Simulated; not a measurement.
# InAs (wurtzite): the structure under pressure, part 4 of 4

The task, for InAs (wurtzite): follow the structure under pressure; the runs are relaxing cell and atoms and phonons.

DFT PBE, scalar-relativistic, plane waves, PAW.

## (8) Summary of results

This closing draws on all 4 parts.

```
step  volume (Å³/atom)  pressure (GPa)  energy above the lowest (meV/atom)  gap on the mesh (eV)     time
   2             29.59             0.0                                 0.0                  0.00  2.2 min
   3             27.59             4.0                                23.3                  0.00  2.2 min
   4             26.15             8.0                                76.4                  0.13  2.1 min
```

```
                                          quantity                                                                       value
                              relaxed cell, step 2  a = 4.365 Å, b = 4.365 Å, c = 7.172 Å, α = 90.00°, β = 90.00°, γ = 120.00°
                       optical modes at Γ (step 5)                                                              40 to 202 cm⁻¹
                       optical modes at Γ (step 6)                                                              33 to 221 cm⁻¹
optical modes at Γ (without the LO field) (step 7)                                                              24 to 236 cm⁻¹
```

What this shows: From 0 to 8 GPa the volume falls by 11.6 %, and the gap on the mesh goes from none (metal) to 0.13 eV. The space group stays P6_3mc, which the runs' symmetry holds. All optical modes at Γ (step 5) are real, so no distortion that keeps the cell lowers the energy to second order; that says nothing of other wave vectors. All optical modes at Γ (step 6) are real. All optical modes at Γ (step 7) are real. These are transverse frequencies: in a polar insulator the field of longitudinal modes, left out here, lifts some of them.

Real InAs has a narrow gap, which semilocal functionals close or nearly close; near the undistorted cell a metallic reading is the functional's, not the solid's.

Wall-clock times: PBE cell relaxation (3 runs, 4 atoms), 2.1 to 2.2 min each; PBE phonon run (3 runs), 6.4 to 7.5 min each. They ran on 2 threads of Intel Xeon Platinum 8259CL (Skylake/Cascade Lake). Launch command: `dft run input.yaml --threads 2 --pin off --max-ram 6144MiB --backend cpu --events-out ev --progress --plain --runs-dir out`. Each time covers all that its run computed. The hosts were shared with other jobs. The program was a development build.
